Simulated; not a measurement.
# LuB2Os3: a Lu atom hops into a vacancy

Aim: the barrier for Lu11 to jump 3.04 Å into the empty Lu site beside it, in a 1×1×2 supercell of LuB2Os3 with one Lu atom removed. The band relaxes its own ends first.

Method: DFT PBEsol, plane waves, PAW, scalar-relativistic, no spin polarisation.

**1. Starting point**

The cell holds 11 atoms (B4LuOs6): a = 5.442 Å, b = 5.442 Å, c = 6.113 Å, α = 90.00°, β = 90.00°, γ = 120.00°.

The empty site lies at (-0.02, 0.01, 0.01) Å, and Lu11 starts at (-0.02, 0.00, 3.06) Å. All atoms were shaken by about 0.02 Å to break the symmetry.

As a file:

```xyz
11
Lattice="5.4417 0.0000 0.0000 -2.7209 4.7127 0.0000 0.0000 0.0000 6.1131" Properties=species:S:1:pos:R:3 pbc="T T T"
B    -0.0065    3.1188    0.0010
B     2.7218    1.5851    0.0049
Os    2.7275   -0.0105    1.5534
Os    1.3845    2.3396    1.4975
Os   -1.3762    2.3082    1.5579
B     0.0021    3.1104    3.0380
B     2.7383    1.5993    3.0154
Os    2.7237    0.0196    4.6004
Os    1.3556    2.3452    4.5994
Os   -1.3609    2.3587    4.5926
Lu   -0.0231   -0.0019    3.0562
```

**2. Relaxing the ends and the band**

crystal.atoms is the first end and neb.final_atoms the second, which differs in Lu11 alone.

The input, input.yaml:

```yaml
crystal:
  lattice:
    - [5.441709, 2.9e-07, 0.0]
    - [-2.72085475, 4.71265986, 0.0]
    - [0.0, 0.0, 6.11307]
  atoms:
    - { symbol: B, position: [0.32969899, 0.66178768, 0.00016919] }
    - { symbol: B, position: [0.66834231, 0.33635473, 0.00080501] }
    - { symbol: Os, position: [0.50009998, -0.00222464, 0.25411827] }
    - { symbol: Os, position: [0.50264307, 0.49644825, 0.24497203] }
    - { symbol: Os, position: [-0.00799725, 0.48978937, 0.25484426] }
    - { symbol: B, position: [0.33038719, 0.66001384, 0.49697089] }
    - { symbol: B, position: [0.67289616, 0.33936558, 0.49327798] }
    - { symbol: Os, position: [0.50259164, 0.00414879, 0.75255104] }
    - { symbol: Os, position: [0.49794273, 0.49764558, 0.7523849] }
    - { symbol: Os, position: [0.00016177, 0.50049985, 0.75127528] }
    - { symbol: Lu, position: [-0.00443855, -0.00040129, 0.49994752] }
kpoints:
  mp_grid: { grid: [3, 3, 2] }
magnetization:
  spin_polarized: false
scf:
  occupations: { method: gaussian, width: 0.1 }
hamiltonian:
  pseudopotentials: { kind: paw }
  xc: pbesol
basis:
  ecutwfc: 420
neb:
  images: 3
  relax_end_points: true
  climbing: true
  f_tol: 0.05
  max_iterations: 40
  order_check: false
  final_atoms:
    - { symbol: B, position: [0.32969899, 0.66178768, 0.00016919] }
    - { symbol: B, position: [0.66834231, 0.33635473, 0.00080501] }
    - { symbol: Os, position: [0.50009998, -0.00222464, 0.25411827] }
    - { symbol: Os, position: [0.50264307, 0.49644825, 0.24497203] }
    - { symbol: Os, position: [-0.00799725, 0.48978937, 0.25484426] }
    - { symbol: B, position: [0.33038719, 0.66001384, 0.49697089] }
    - { symbol: B, position: [0.67289616, 0.33936558, 0.49327798] }
    - { symbol: Os, position: [0.50259164, 0.00414879, 0.75255104] }
    - { symbol: Os, position: [0.49794273, 0.49764558, 0.7523849] }
    - { symbol: Os, position: [0.00016177, 0.50049985, 0.75127528] }
    - { symbol: Lu, position: [-0.00241746, 0.00236943, 0.00242488] }
```

Command:

```console
$ dft run input.yaml --threads 4 --pin off --max-ram 8192MiB --backend cpu --events-out ev --progress --plain --runs-dir out
```

The log of the run, cut to the lines that bear on the results:

```text
Warning: neb: disabling space-group detection — the band's intermediate images generally break the endpoint symmetry, so no spatial operation reduces the k-mesh or symmetrises the density, except that a semilocal band can use its path's symmetry ahead of convergence; time reversal is [...]
Warning: RAYON_NUM_THREADS=4 ignored (pool sized by the plan → 4); use --threads N
[...]
Pseudopotentials: kind: paw
Pseudopotential: B, paw, valence charge 3, recommended cutoff 420 eV (normal), B.paw
Pseudopotential: Os, paw, valence charge 16, recommended cutoff 420 eV (normal), Os.paw
Pseudopotential: Lu, paw, valence charge 25, recommended cutoff 420 eV (normal), Lu.paw
Functional definition: PBEsol
[...]
parallel-image band execution: 3 concurrent image workers
NEB image 0
Crystal: 11 atoms, lattice volume = 156.769 Å³
Basis set: ecut = 420 eV, 3051 PW (Γ), exchange–correlation on 80×80×90 points (8 copies of the dense FFT grid, shifted against one another)
Bands: 80, of which v1, the nominal top of the filled ones, is band 67 counted from 1 (66 counted from 0)
Symmetry: 1 space group operations
k-points: 10 of 18 (time reversal used)
[...]
SCF iter   1: F=—  HF=-82726.466618 eV  |F-HF|=—  |Δ(HF+E_count)|=         —  Δρ=8.82e-3  dr2=1.60e-1  ethr=1.77e-3  ⟨swp⟩=6.5  Hψ=3213  notcnv=0
[...]
SCF iter   8: F=-82726.419319 eV  HF=-82726.419319 eV  |F-HF|=2.87e-8  |Δ(HF+E_count)|=   1.07e-8  Δρ=5.64e-6  dr2=6.52e-8  ethr=7.52e-11  ⟨swp⟩=6.0  Hψ=4097  notcnv=0
[...]
NSCF: frozen V_eff on 10 k-points
NEB image 4
[...]
NSCF: frozen V_eff on 10 k-points
[...]
  forward barrier  = 1.619018 eV
  backward barrier = 1.609300 eV
  lagrangian_above_aufbau_ev (what the smearing adds, to first order; not taken off the barriers): saddle image -0.019084 eV, end points -0.008561 and -0.012983 eV
  climbing image's point = of an order that was not read
  energies are F+E_penalty+E_count in eV, relative to image 0
  image     s (Å)  Δ vs image 0  max|band force component| (eV/Å)
      0    0.0000      0.000000                                 —
      1    1.0825      0.519798                          3.016e-2
  *   2    2.1648      1.619018                          1.547e-2
      3    3.3684      0.409939                          3.448e-2
      4    4.5721      0.009718                                 —
  climbing-image geometry (image 2):
  cell:  # Å, volume = 156.7692 Å³
    - [5.441709, 2.9e-7, 0.0]
    - [-2.72085475, 4.71265986, 0.0]
    - [0.0, 0.0, 6.11307]
  atoms:
    - { symbol: B, position: [0.2516848430796644, 0.5963934521538476, 0.01350273214517581] }
    - { symbol: B, position: [0.7450366678634528, 0.41504412614765673, -0.004616645706945766] }
    - { symbol: Os, position: [0.4765547619554009, 0.006934195859262932, 0.1867676931007941] }
    - { symbol: Os, position: [0.4949758755364838, 0.5031385407037038, 0.2504975114888595] }
    - { symbol: Os, position: [-0.008836012360469603, 0.521678787783287, 0.3135172430045442] }
    - { symbol: B, position: [0.4008579537962848, 0.7466777412004239, 0.4870512001991602] }
    - { symbol: B, position: [0.5834649374527395, 0.2524792107400106, 0.5049575242353455] }
    - { symbol: Os, position: [0.572262770302599, -0.0036310181856427774, 0.7877080703476013] }
    - { symbol: Os, position: [0.4968669099490207, 0.5012464954965169, 0.7500131118300026] }
    - { symbol: Os, position: [0.0013299718403927685, 0.42589910662432134, 0.7130174902889733] }
    - { symbol: Lu, position: [-0.020860094415568298, 0.018952461476612666, 0.2501391190664896] }
```

Wall time 7.3 min (4 threads of Arm Neoverse V1, shared host); peak memory 1 GiB.

**3. What the band shows**

The 3 inner images lie between the fixed ends 0 and 4. Energy is taken from image 0, and the path length is the program's own coordinate along the band.

| image | path (Å) | energy (eV) | Lu11 x y z (Å) | band force (eV/Å) |
| --- | --- | --- | --- | --- |
| 0 | 0.000 | 0.0000 | 0.00 -0.28 3.06 | - |
| 1 | 1.082 | 0.5198 | -0.12 0.01 2.58 | 0.030 |
| 2* | 2.165 | 1.6190 | -0.17 0.09 1.53 | 0.015 |
| 3 | 3.368 | 0.4099 | -0.06 0.08 0.37 | 0.034 |
| 4 | 4.572 | 0.0097 | 0.12 -0.25 0.00 | - |

The star marks the climbing image.

image, energy (eV) and a bar:
```
        0      0.000 
        1      0.520 ##########
        2      1.619 ##############################
        3      0.410 ########
        4      0.010
```

How the highest energy settled:

| iteration | highest image above image 0 (eV) | largest band force (eV/Å) |
| --- | --- | --- |
| 1 | 2.4175 | 0.559 |
| 3 | 2.2795 | 0.335 |
| 5 | 2.1983 | 0.327 |
| 7 | 2.1496 | 0.336 |
| 9 | 2.0790 | 0.304 |
| 11 | 2.0443 | 0.221 |
| 13 | 1.9710 | 0.266 |
| 15 | 1.8987 | 0.382 |
| 17 | 1.6865 | 0.698 |
| 19 | 1.6257 | 0.153 |
| 21 | 1.6194 | 0.058 |
| 23 | 1.6190 | 0.034 |

Positions of all images (Å):

```xyz
11
Lattice="5.442 0.000 0.000 -2.721 4.713 0.000 0.000 0.000 6.113" Properties=species:S:1:pos:R:3 pbc="T T T" image=0 dE=0.0000
B     0.000    3.196    0.001
B     2.720    1.867    0.001
Os    2.721    0.082    1.398
Os    1.243    2.194    1.560
Os   -1.242    2.193    1.559
B    -0.001    3.353    3.057
B     2.721    1.697    3.057
Os    2.721    0.082    4.716
Os    1.242    2.194    4.555
Os   -1.242    2.193    4.556
Lu    0.001   -0.278    3.057
11
Lattice="5.442 0.000 0.000 -2.721 4.713 0.000 0.000 0.000 6.113" Properties=species:S:1:pos:R:3 pbc="T T T" image=1 dE=0.5198
B    -0.161    2.856    0.011
B     2.863    1.883   -0.044
Os    2.588    0.011    1.179
Os    1.351    2.322    1.485
Os   -1.422    2.448    1.775
B     0.132    3.450    2.984
B     2.530    1.250    3.070
Os    3.038    0.000    4.810
Os    1.342    2.395    4.573
Os   -1.251    2.151    4.331
Lu   -0.122    0.011    2.583
11
Lattice="5.442 0.000 0.000 -2.721 4.713 0.000 0.000 0.000 6.113" Properties=species:S:1:pos:R:3 pbc="T T T" image=2 dE=1.6190
B    -0.253    2.811    0.083
B     2.925    1.956   -0.028
Os    2.574    0.033    1.142
Os    1.325    2.371    1.531
Os   -1.467    2.458    1.917
B     0.150    3.519    2.977
B     2.488    1.190    3.087
Os    3.124   -0.017    4.815
Os    1.340    2.362    4.585
Os   -1.152    2.007    4.359
Lu   -0.165    0.089    1.529
11
Lattice="5.442 0.000 0.000 -2.721 4.713 0.000 0.000 0.000 6.113" Properties=species:S:1:pos:R:3 pbc="T T T" image=3 dE=0.4099
B    -0.201    2.869    0.080
B     2.895    1.866    0.000
Os    2.609   -0.011    1.310
Os    1.397    2.380    1.585
Os   -1.443    2.462    1.877
B     0.164    3.401    3.066
B     2.515    1.290    3.113
Os    2.923    0.000    4.852
Os    1.312    2.346    4.615
Os   -1.225    2.096    4.367
Lu   -0.055    0.083    0.371
11
Lattice="5.442 0.000 0.000 -2.721 4.713 0.000 0.000 0.000 6.113" Properties=species:S:1:pos:R:3 pbc="T T T" image=4 dE=0.0097
B    -0.045    3.294    0.002
B     2.641    1.729    0.002
Os    2.867    0.067    1.558
Os    1.210    2.217    1.538
Os   -1.281    2.205    1.532
B    -0.082    3.264    3.059
B     2.664    1.771    3.059
Os    2.867    0.067    4.559
Os    1.210    2.217    4.579
Os   -1.281    2.205    4.585
Lu    0.119   -0.251    0.002
```

**4. Summary of results**

| quantity | value |
| --- | --- |
| relaxation of the ends | 0.794 eV lower, moves up to 0.28 Å; 0.789 eV lower, moves up to 0.30 Å |
| barrier forwards | 1.62 eV |
| barrier backwards | 1.61 eV |
| second end relative to first | +0.010 eV |
| highest image | 2 of 0 to 4, climbing |
| band iterations | 23 |

The top lies 1.62 eV above the first end, or 63 kT at room temperature; with a typical attempt rate of 10^13 per second that is roughly 10^-14 events a second. The ends differ by 10 meV at most. The input switches the test of curvatures off, so the top was not shown to be a first-order saddle. In 11 atoms the vacancy feels its images, and neither cell size nor mesh was tested. The k-mesh is coarse.
